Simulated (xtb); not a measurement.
# C2H4S2Si at GFN1-xTB

We compute a geometry optimisation of C2H4S2Si. 

Program for the calculation: xtb 6.7.1.

1 further run of the same task is left out (set aside as unsound or not needed).

## Step 1: The structure to begin with

C2H4S2Si has 9 atoms, charge 0, and is taken as a singlet. The run starts from this shape.

Bond lengths: C2–S3 1.751 Å, S3–Si4 2.146 Å, C1–S5 1.489 Å, Si4–S5 2.146 Å, C1–H6 0.910 Å, C2–H7 1.076 Å, Si4–H8 1.453 Å, Si4–H9 1.453 Å. Angles: C2–S3–Si4 96.8°, S3–Si4–S5 99.1°, C1–S5–Si4 118.6°, S3–C2–H7 113.8°, S3–Si4–H8 110.5°, S3–Si4–H9 110.6°, S5–Si4–H8 110.5°, S5–Si4–H9 110.5°, S5–C1–H6 173.4°, H8–Si4–H9 114.6°. A long bond or contact: C1–C2 1.991 Å.

## Step 2: A structure relaxation at GFN1-xTB

Contents of xtb.inp:

```
$opt
   engine=lbfgs
$end
```

Contents of mol.xyz:

```xyz
9

C     -0.227861     1.496604    -1.011752
C      1.280740     0.295750    -0.517220
S      1.105630    -1.103640     0.520350
Si    -1.000130    -0.894560     0.877350
S     -1.368850     0.867130    -0.290580
H      0.400730     1.952940    -1.486520
H      2.285870     0.451590    -0.868940
H     -1.723270    -2.029110     0.328440
H     -1.255750    -0.636390     2.284020
```

On the command line:

```
$ xtb mol.xyz --gfn1 --pop --opt sloppy --cycles 50 --input xtb.inp -P 1 > run.log 2> xtb.err
```

Log:

```text
* xtb version 6.7.1
[...]
[WARNING] Please study the warnings concerning your input carefully
-1- prog_main_parseArguments: The use of '--gfn1' is discouraged, please use '--gfn 1' next time
########################################################################
[...]
          :  # basis functions                  46          :
[...]
          :  # electrons                        28          :
[...]
          :  Hamiltonian                  GFN1-xTB          :
[...]
          :  net charge                          0          :
          :  unpaired electrons                  0          :
[...]
   *** convergence criteria satisfied after 15 iterations ***
[...]
   *** GEOMETRY OPTIMIZATION CONVERGED AFTER 15 CYCLES ***
[...]
   *** convergence criteria satisfied after 3 iterations ***
[...]
         ::                     SUMMARY                     ::
         :::::::::::::::::::::::::::::::::::::::::::::::::::::
         :: total energy             -15.696224839652 Eh    ::
         :: gradient norm              0.004100509938 Eh/a0 ::
         :: HOMO-LUMO gap              3.921858639214 eV    ::
         ::.................................................::
         :: SCC energy               -15.841505666409 Eh    ::
         :: -> electrostatic           0.005590822075 Eh    ::
         :: repulsion energy           0.149850522720 Eh    ::
         :: dispersion energy         -0.004569695963 Eh    ::
         :: halogen bond corr.         0.000000000000 Eh    ::
         :: add. restraining           0.000000000000 Eh    ::
         :: total charge               0.000000000000 e     ::
         :::::::::::::::::::::::::::::::::::::::::::::::::::::
[...]
        14        2.0000           -0.3920876             -10.6692 (HOMO)
        15                         -0.2479619              -6.7474 (LUMO)
[...]
     #   Z sym  total        # sym  WBO       # sym  WBO       # sym  WBO
 ---------------------------------------------------------------------------
     1   6 C    3.965 --     2 C    1.860     5 S    0.990     6 H    0.969
     2   6 C    3.966 --     1 C    1.860     3 S    0.994     7 H    0.968
     3  16 S    2.454 --     4 Si   1.288     2 C    0.994
     4  14 Si   4.593 --     5 S    1.295     3 S    1.288     8 H    0.930
                             9 H    0.930
     5  16 S    2.455 --     4 Si   1.295     1 C    0.990
     6   1 H    1.009 --     1 C    0.969
     7   1 H    1.009 --     2 C    0.968
     8   1 H    0.993 --     4 Si   0.930
     9   1 H    0.993 --     4 Si   0.930
 ---------------------------------------------------------------------------
[...]
          | TOTAL ENERGY              -15.696224839652 Eh   |
          | GRADIENT NORM               0.004100509938 Eh/α |
          | HOMO-LUMO GAP               3.921858639214 eV   |
           -------------------------------------------------
[...]
```

Standard error:

```text
normal termination of xtb
```

Run time: 0.15 s. Hardware: 1 thread of Intel Xeon 6975P-C (Granite Rapids), shared host.

Steps, from the record of the run:

```csv
step,energy from the first frame kept (eV)
0,0.0000
1,-2.7958
2,-5.2548
3,-5.5136
4,-5.9681
5,-5.6852
6,-6.2869
7,-5.8031
8,-6.4274
9,-6.2598
10,-6.5839
11,-6.6383
12,-6.6953
13,-6.7000
14,-6.7041
15,-6.7047
16,-6.7047
```

After the run. Bond lengths: C1–C2 1.328 Å, C2–S3 1.764 Å, S3–Si4 2.105 Å, C1–S5 1.770 Å, Si4–S5 2.102 Å, C1–H6 1.080 Å, C2–H7 1.082 Å, Si4–H8 1.455 Å, Si4–H9 1.455 Å. Some angles: C1–C2–S3 122.9°, C2–C1–S5 122.4°, C2–S3–Si4 97.1°, S3–Si4–S5 100.5°, C1–S5–Si4 97.1°, C1–C2–H7 122.7°, S3–C2–H7 114.4°, C2–C1–H6 123.0°, S5–C1–H6 114.6°, S3–Si4–H8 112.5°.

## Step 3: Results

Level: GFN1-xTB.

| quantity | value |
| --- | --- |
| total energy at the end | -15.69622 Eh |
| dipole moment | 0.62 D |
| HOMO energy | -10.67 eV |
| LUMO energy | -6.75 eV |
| HOMO–LUMO gap | 3.92 eV |
| dispersion energy | -12.00 kJ/mol |

What this shows: At the final geometry: Bond lengths: C1–C2 1.328 Å, C2–S3 1.764 Å, S3–Si4 2.105 Å, C1–S5 1.770 Å, Si4–S5 2.102 Å, C1–H6 1.080 Å, C2–H7 1.082 Å, Si4–H8 1.455 Å, Si4–H9 1.455 Å. Some angles: C1–C2–S3 122.9°, C2–C1–S5 122.4°, C2–S3–Si4 97.1°, S3–Si4–S5 100.5°, C1–S5–Si4 97.1°, C1–C2–H7 122.7°, S3–C2–H7 114.4°, C2–C1–H6 123.0°, S5–C1–H6 114.6°, S3–Si4–H8 112.5°. Mulliken charges run from -0.12 on S3 to +0.28 on Si4.
